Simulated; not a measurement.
# ErSbRh3: properties of a relaxed candidate

Aim: for this structure of ErSbRh3, compute bands, density of states and charges.

Method: DFT PBE, scalar-relativistic, plane waves, PAW; 4f electrons in the core of a trivalent norm-conserving potential.

1 further run of the same task is left out (set aside as unsound or not needed). Runs told in other sessions of the task aren't counted.

## (1) The structure to begin with

It takes space group P4/mmm (No. 123, tetragonal). The conventional cell has a = 5.199 Å, b = 5.199 Å, c = 4.949 Å, α = 90.00°, β = 90.00°, γ = 90.00°. Er (site symmetry 4/mmm) is surrounded by 6 Rh at 2.47 to 2.60 Å. Around Sb (site symmetry 4/mmm) lie 4 Rh at 2.60 Å. Rh (site symmetry mmm) is surrounded by 2 Er at 2.60 Å and 2 Sb at 2.60 Å. Around Rh (site symmetry 4/mmm) lie 2 Er at 2.47 Å.

As a file:

```xyz
5
Lattice="5.1987 0.0000 0.0000 0.0000 5.1987 0.0000 0.0000 0.0000 4.9492" Properties=species:S:1:pos:R:3 pbc="T T T"
Er    0.0000    0.0000    0.0000
Sb    2.5994    2.5994    0.0000
Rh    0.0000    2.5994    0.0000
Rh    2.5994    0.0000    0.0000
Rh    0.0000    0.0000    2.4746
```

The cell was relaxed beforehand at this level, from a generated guess; it needn't be the stable form of this composition. At a tolerance of 0.05 Å it has space group P4/mmm (No. 123); it has 26.75 Å³/atom, an uncorrected energy of +0.65 eV/atom over the elements.

## (2) Electronic structure at the relaxed geometry

Input file input.yaml:

```yaml
crystal:
  lattice:
    - [5.1987105679, 0.0, 0.0]
    - [0.0, 5.1987105679, 0.0]
    - [0.0, 0.0, 4.9492141668]
  atoms:
    - { symbol: Er, position: [0.0, 0.0, 0.0] }
    - { symbol: Sb, position: [0.5, 0.5, 0.0] }
    - { symbol: Rh, position: [0.0, 0.5, 0.0] }
    - { symbol: Rh, position: [0.5, 0.0, 0.0] }
    - { symbol: Rh, position: [0.0, 0.0, 0.5] }
basis:
  ecutwfc: 770
kpoints:
  mp_grid: { grid: [8, 8, 8] }
  band_path:
    path:
      - [[0.0, 0.0, 0.0], [0.0, 0.5, 0.0], [0.5, 0.5, 0.0], [0.0, 0.0, 0.0], [0.0, 0.0, 0.5], [0.0, 0.5, 0.5], [0.5, 0.5, 0.5], [0.0, 0.0, 0.5]]
      - [[0.0, 0.5, 0.0], [0.0, 0.5, 0.5]]
      - [[0.5, 0.5, 0.0], [0.5, 0.5, 0.5]]
    npoints: 14
hamiltonian:
  xc: pbe
  pseudopotentials:
    kind: paw
    paw: { Er: "pseudopotentials/pbe/nc/lanthanide_3plus/Er.nc.paw" }
scf:
  occupations: { method: gaussian, width: 0.1 }
  n_extra_bands: 12
output:
  forces: true
  stress: true
  eigenvalues: true
  populations: true
  dos: { projected: true, de: 0.02, nscf_kmesh: { grid: [10, 10, 10] } }
  bader: true
```

On the command line:

```console
$ dft run input.yaml --threads 1 --pin off --max-ram 2560MiB --backend cpu --events-out ev --progress --plain --runs-dir out
```

The log of the run:

```text
Error: output.bader: true with hamiltonian.pseudopotentials: <unaugmented record beside PAW files> — this reads the all-electron partial waves of every species, and a norm-conserving record has none; drop the request, or put every species on PAW files
```

It took 0.07 s on 1 thread of Arm Neoverse V1, shared host; peak memory 0.074 GiB.

The program refused the input.

## (3) Bands, states and charges

input.yaml: that of step 2 with these lines changed.

```diff
@@ -15,8 +15,2 @@
   mp_grid: { grid: [8, 8, 8] }
-  band_path:
-    path:
-      - [[0.0, 0.0, 0.0], [0.0, 0.5, 0.0], [0.5, 0.5, 0.0], [0.0, 0.0, 0.0], [0.0, 0.0, 0.5], [0.0, 0.5, 0.5], [0.5, 0.5, 0.5], [0.0, 0.0, 0.5]]
-      - [[0.0, 0.5, 0.0], [0.0, 0.5, 0.5]]
-      - [[0.5, 0.5, 0.0], [0.5, 0.5, 0.5]]
-    npoints: 14
 hamiltonian:
@@ -35,2 +29,6 @@
   dos: { projected: true, de: 0.02, nscf_kmesh: { grid: [10, 10, 10] } }
-  bader: true
+  bader: false
+  write_density: true
+  write_potential: true
+  elf: true
+  volumetric_format: npy
```

On the command line:

```console
$ dft run input.yaml --threads 1 --pin off --max-ram 2560MiB --backend cpu --events-out ev --progress --plain --runs-dir out
```

The log of the run:

```text
Warning: RAYON_NUM_THREADS=1 ignored (pool sized by the plan → 1); use --threads N
Er: read from a norm-conserving record beside PAW files; such a site has no one-centre terms, and under a hybrid no exact exchange with its core (scaled_semilocal), whatever hamiltonian.pseudopotentials.frozen_core_exchange says
scf.n_extra_bands = 12 over 39 filled bands (N_el = 77.0): the run solves 51 bands
Engine: dft, aarch64-unknown-linux-gnu
Pseudopotentials: kind: paw
Pseudopotential: Er, nc, valence charge 11, recommended cutoff 761.918815 eV (normal), <dir>
Pseudopotential: Sb, paw, valence charge 15, recommended cutoff 420 eV (normal), Sb.paw
Pseudopotential: Rh, paw, valence charge 17, recommended cutoff 420 eV (normal), Rh.paw
Functional definition: PBE
  parameter kappa = 0.804
  parameter beta = 0.06672455060314922
  exchange = pbe_x(kappa = kappa, mu = beta*pi^2/3)
  correlation = pbe_c(beta = beta)
Crystal: 5 atoms, lattice volume = 133.760 Å³
Basis set: ecut = 770 eV, 6459 PW (Γ), exchange–correlation on 96×96×90 points (8 copies of the dense FFT grid, shifted against one another)
Bands: 51, of which v1, the nominal top of the filled ones, is band 39 counted from 1 (38 counted from 0)
Symmetry: 16 space group operations
Space group: P4/mmm (ITA 123), of the structure as read, at distance tolerance 5.1e-5 Å
k-points: 75 of 512
Non-local potential: Er, projectors of the file, l = 0: 2, l = 1: 2, l = 2: 2, l = 3: 1
Non-local potential: Sb, projectors of the file, l = 0: 2, l = 1: 2, l = 2: 2, l = 3: 2
Non-local potential: Rh, projectors of the file, l = 0: 3, l = 1: 2, l = 2: 2, l = 3: 1
PAW form: soft (Blöchl's): semilocal exchange-correlation on the pseudo side does not see the compensation charge
PAW one-centre angular grid: Sb, 590 points (default); XC on 64 Gauss nodes
PAW one-centre angular grid: Rh, 590 points (default); XC on 64 Gauss nodes
Initial density: superposition of atomic densities (chi_scale 0.1, normalization cell, long waves kept (reshape's long-wave potential 0.00 eV rms))
Initial wavefunctions: pseudopotential atomic-orbital guess
Functional: x = pbe(κ = 0.804, μ = 0.2195149727645171), c = pbe(β = 0.06672455060314922)
SCF iter   1: F=—  HF=-26922.395846 eV  |F-HF|=—  |Δ(HF+E_count)|=         —  Δρ=9.43e-2  dr2=2.21e1  ethr=3.10e-3  ⟨swp⟩=6.5  Hψ=14652  notcnv=0  defer=7
preconditioner: auto → LDOS  [metal: Δε(μ)=0.007 eV  Ē_g=5.823 eV  σ=0.100 eV  W_gap=0.04  n_scr=30 (ndim 8)  ℏωp=19.0 eV  f_vac=0.105  D(μ)=4.04/eV (n_scr^D=26)  β→1.0]
SCF iter   2: F=—  HF=-26921.416449 eV  |F-HF|=—  |Δ(HF+E_count)|=   9.79e-1  Δρ=1.05e-1  dr2=1.67e1  ethr=3.10e-3  ⟨swp⟩=4.1  Hψ=9510  notcnv=0  defer=391
SCF iter   3: F=—  HF=-26918.368527 eV  |F-HF|=—  |Δ(HF+E_count)|=    3.05e0  Δρ=1.13e-2  dr2=2.32e-1  ethr=3.10e-3  ⟨swp⟩=3.3  Hψ=8270  notcnv=0  defer=382
SCF iter   4: F=—  HF=-26918.325406 eV  |F-HF|=—  |Δ(HF+E_count)|=   4.31e-2  Δρ=5.00e-3  dr2=5.67e-2  ethr=3.01e-4  ⟨swp⟩=2.6  Hψ=5300  notcnv=0  defer=380
SCF iter   5: F=—  HF=-26918.321450 eV  |F-HF|=—  |Δ(HF+E_count)|=   3.96e-3  Δρ=2.51e-3  dr2=1.31e-2  ethr=7.36e-5  ⟨swp⟩=2.1  Hψ=4879  notcnv=0  defer=373
SCF iter   6: F=—  HF=-26918.320418 eV  |F-HF|=—  |Δ(HF+E_count)|=   1.03e-3  Δρ=8.01e-4  dr2=1.56e-3  ethr=1.70e-5  ⟨swp⟩=1.4  Hψ=3749  notcnv=0  defer=373
SCF iter   7: F=—  HF=-26918.320174 eV  |F-HF|=—  |Δ(HF+E_count)|=   2.44e-4  Δρ=1.02e-4  dr2=1.38e-5  ethr=2.03e-6  ⟨swp⟩=2.0  Hψ=4422  notcnv=0  defer=373
SCF iter   8: F=—  HF=-26918.320352 eV  |F-HF|=—  |Δ(HF+E_count)|=   1.79e-4  Δρ=3.19e-5  dr2=9.40e-7  ethr=1.79e-8  ⟨swp⟩=2.0  Hψ=5814  notcnv=0  defer=373
SCF iter   9: F=-26918.320353 eV  HF=-26918.320353 eV  |F-HF|=7.01e-9  |Δ(HF+E_count)|=   2.29e-7  Δρ=7.20e-6  dr2=9.35e-8  ethr=1.30e-10  ⟨swp⟩=18.4  Hψ=32433  notcnv=0
SCF 1 converged in 9 iterations: F = -26918.320353 eV  dr2 = 9.35e-8
NSCF: frozen V_eff on 126 k-points
SCF converged after 9 iterations
Free energy (F): -26918.320353 eV
Harris-Foulkes:  -26918.320353 eV  (|F-HF|=7.01e-9)
Internal energy: -26918.298169 eV  (E = F + TS)
E sigma→0 (E₀):  -26918.309261 eV
Entropy (-TS):   -0.022184 eV (-4.437 meV/atom)
Fermi energy:    9.560146 eV
--- Per-component energies (eV) ---
  E_band       = -1144.477082
  E_kinetic    = 2248.309591
  E_local      = -10939.619075  (includes V_loc(G=0)·N_el)
  E_nonlocal   = 1440.107278
  E_hartree    = 4284.099976
  E_xc         = -1114.909989
  E_vxc        = -1135.413184  (∫ρ·V_xc dr)
  E_paw        = -15347.395296  (= ΣΔE_a)
  E_vpaw       = -1326.058324  (= ΣTr[D̂ρ^β])
  E_aug_tail   = 0.000110  (compensation charges beyond the density's cutoff)
  E_ewald      = -7488.890763
  E_smearing   = -0.022184  (= −TS)
  E_closure    = 0.000000  (closes the sum)
  Σ components = -26918.320353   (vs F -26918.320353, Δ=0.00e0)
--- Forces (eV/Å), atoms counted from 1 ---
  atom   1  Er     0.00000000     0.00000000     0.00000000
  atom   2  Sb     0.00000000     0.00000000     0.00000000
  atom   3  Rh     0.00000000     0.00000000     0.00000000
  atom   4  Rh    -0.00000000    -0.00000000     0.00000000
  atom   5  Rh    -0.00000000    -0.00000000     0.00000000
  max |Σ_I F_I| component: 1.74e-28 eV/Å
--- Stress (GPa, compression-positive) ---
       -0.009148       0.000000       0.000000
        0.000000      -0.009148       0.000000
        0.000000       0.000000      -0.008116
  P = ⅓ Tr σ = -0.0088 GPa (-0.088 kbar)
--- Band table (eV; the first three rows and the last of 75) ---
  k-point 0: bands = ["-67.8535", "-67.8525", "-67.2072", "-39.8642", "-36.0262", "-36.0262", "-35.8525", "-35.8525", "-35.6104", "-35.6071", "-35.5009", "-35.0588", "-35.0588", "-19.4538", "-19.3760", "-19.3760", "-19.3071", "-19.2373", "-13.8804", "-13.8804", "-13.8533", "-0.3394", "6.1627", "6.1976", "6.7114", "6.7114", "6.7893", "6.8657", "7.8777", "8.0184", "8.0184", "8.2576", "8.3472", "8.3472", "8.7041", "8.9056", "9.0067", "9.3197", "9.3197", "9.3255", "10.7667", "11.1010", "13.3525", "14.6767", "14.6767", "15.0792", "15.5203", "16.1187", "16.1187", "16.3056", "17.1591"]
  k-point 1: bands = ["-67.8535", "-67.8525", "-67.2071", "-39.8685", "-36.0262", "-36.0262", "-35.8525", "-35.8525", "-35.6102", "-35.6071", "-35.4932", "-35.0588", "-35.0588", "-19.4538", "-19.3760", "-19.3760", "-19.3071", "-19.2373", "-13.8831", "-13.8814", "-13.8814", "-0.3273", "6.2056", "6.2401", "6.7848", "6.7848", "6.7969", "7.0469", "7.8388", "8.0144", "8.0144", "8.2961", "8.3520", "8.3520", "8.7042", "8.9100", "8.9307", "9.2716", "9.2716", "9.3131", "10.7870", "11.0617", "13.2487", "14.4373", "14.4373", "15.0239", "15.5044", "16.3537", "16.3537", "16.5345", "16.7273"]
  k-point 2: bands = ["-67.8535", "-67.8525", "-67.2070", "-39.8787", "-36.0262", "-36.0262", "-35.8525", "-35.8525", "-35.6097", "-35.6071", "-35.4746", "-35.0589", "-35.0589", "-19.4536", "-19.3761", "-19.3761", "-19.3071", "-19.2373", "-13.9544", "-13.8838", "-13.8838", "-0.2978", "6.2253", "6.3707", "6.8148", "6.9836", "6.9836", "7.4597", "7.8644", "7.9983", "7.9983", "8.3632", "8.3632", "8.3946", "8.7045", "8.8374", "8.9245", "9.1413", "9.1413", "9.2828", "10.8395", "10.9567", "12.9074", "14.0047", "14.0047", "14.7077", "15.4667", "16.0382", "16.7969", "16.7969", "17.2618"]
  k-point 74: bands = ["-67.8528", "-67.8528", "-67.2069", "-39.9177", "-36.0365", "-36.0229", "-35.8418", "-35.8202", "-35.6084", "-35.6084", "-35.4462", "-35.0589", "-35.0589", "-19.4440", "-19.3749", "-19.3749", "-19.2791", "-19.2345", "-14.0597", "-13.9955", "-13.9955", "0.7216", "5.0354", "5.0354", "6.4552", "7.6755", "7.7888", "7.7888", "8.2792", "8.4165", "8.4165", "8.5118", "8.8896", "8.8896", "9.1375", "9.3426", "9.5910", "9.8348", "10.0449", "10.0449", "10.4013", "10.4013", "11.0935", "12.1706", "12.5532", "12.6646", "12.9412", "15.4558", "15.4558", "18.7383", "19.0240"]
--- Löwdin populations: 5 sites ---
  site symbol       q [e]
     0     Er     10.8543
     1     Sb     14.7167
     2     Rh     17.0802
     3     Rh     17.0802
     4     Rh     17.0573
  spilling = 0.002744 (of n_electrons = 77.000000)
```

It took 3.2 min on 1 thread of Arm Neoverse V1, shared host; peak memory 1.5 GiB.

Site by site:

```csv
atom,Löwdin electrons
Er1,10.85
Sb2,14.72
Rh3,17.08
Rh4,17.08
Rh5,17.06
```

The Löwdin counts miss 0.21 of the 77 electrons, which the atomic orbitals do not span, so they are no charges.

States per cell in windows of 1 eV, from dos.tsv and pdos.tsv (zero at the Fermi level):

```csv
from,to,total,Er 5d,Sb 5p,Rh 5s,Rh 4d
-8,-7,0.00,0.00,0.00,0.00,0.00
-7,-6,0.00,0.00,0.00,0.00,0.00
-6,-5,0.00,0.00,0.00,0.00,0.00
-5,-4,1.59,0.05,0.69,0.19,0.55
-4,-3,2.57,0.29,0.70,0.15,1.25
-3,-2,7.16,1.06,0.73,0.26,4.78
-2,-1,12.18,0.42,0.53,0.43,10.45
-1,0,9.48,0.23,0.40,0.27,8.33
0,1,2.73,0.18,0.76,0.23,1.42
1,2,2.77,0.45,0.60,0.71,0.77
2,3,2.53,0.98,0.29,0.40,0.37
3,4,3.60,1.91,0.14,0.36,0.44
4,5,3.22,1.32,0.12,0.30,0.39
5,6,2.97,1.20,0.23,0.29,0.29
```

A further 44 or so states lie below the table's range.

Density in a lattice plane of the grid's cell (edges 5.20 and 5.20 Å, at 0.000 of the third edge), which holds Er and Sb and Rh.

Ten even steps from ' ' (0.15 e/Å³) to '@' (23.17 e/Å³):
```
  ....            ..::==++==::..            ....
....                ..::::::..                ..
                                                
                                                
                                                
                                                
                                                
::::..                ..::..                ..::
++==::..            ::++**++::            ..::==
**++--..          ..--##@@##--..          ..--++
++==::..            ::++**++::            ..::==
::::..                ..::..                ..::
                                                
                                                
                                                
                                                
                                                
....                ..::::::..                ..
  ....            ..::==++==::..            ....
    ....          ..--++**++--..          ....  
```
Columns run along the first of these edges and rows up along the second, over one cell in 24 and 20 even steps from the bottom left corner. Atoms in the plane (fractional): Er at (0.00, 0.00), Sb at (0.50, 0.50), Rh at (0.00, 0.50), Rh at (0.50, 0.00).

ELF in the same plane.

Values, 12 rows by 12 columns:
```
0.68 0.83 0.45 0.19 0.37 0.64 0.73 0.64 0.37 0.19 0.45 0.83
0.64 0.45 0.13 0.18 0.24 0.30 0.37 0.30 0.24 0.18 0.13 0.45
0.20 0.19 0.18 0.26 0.35 0.36 0.36 0.36 0.35 0.26 0.18 0.19
0.47 0.37 0.24 0.35 0.44 0.37 0.34 0.37 0.44 0.35 0.24 0.37
0.73 0.64 0.30 0.36 0.37 0.14 0.03 0.14 0.37 0.36 0.30 0.64
0.79 0.73 0.37 0.36 0.34 0.03 0.00 0.03 0.34 0.36 0.37 0.73
0.73 0.64 0.30 0.36 0.37 0.14 0.03 0.14 0.37 0.36 0.30 0.64
0.47 0.37 0.24 0.35 0.44 0.37 0.34 0.37 0.44 0.35 0.24 0.37
0.20 0.19 0.18 0.26 0.35 0.36 0.36 0.36 0.35 0.26 0.18 0.19
0.64 0.45 0.13 0.18 0.24 0.30 0.37 0.30 0.24 0.18 0.13 0.45
0.68 0.83 0.45 0.19 0.37 0.64 0.73 0.64 0.37 0.19 0.45 0.83
0.00 0.68 0.64 0.20 0.47 0.73 0.79 0.73 0.47 0.20 0.64 0.68
```
Columns run along the first of these edges and rows up along the second, over one cell in 12 and 12 even steps from the bottom left corner. Atoms in the plane (fractional): Er at (0.00, 0.00), Sb at (0.50, 0.50), Rh at (0.00, 0.50), Rh at (0.50, 0.00).

Both are smooth fields of the valence electrons: close to the nuclei they are not physical.

Outside the cores ELF peaks at 0.50 beside Sb, off the lines to its neighbours, 1.4 Å from Sb.

(Part 1 of 2 ends here.)
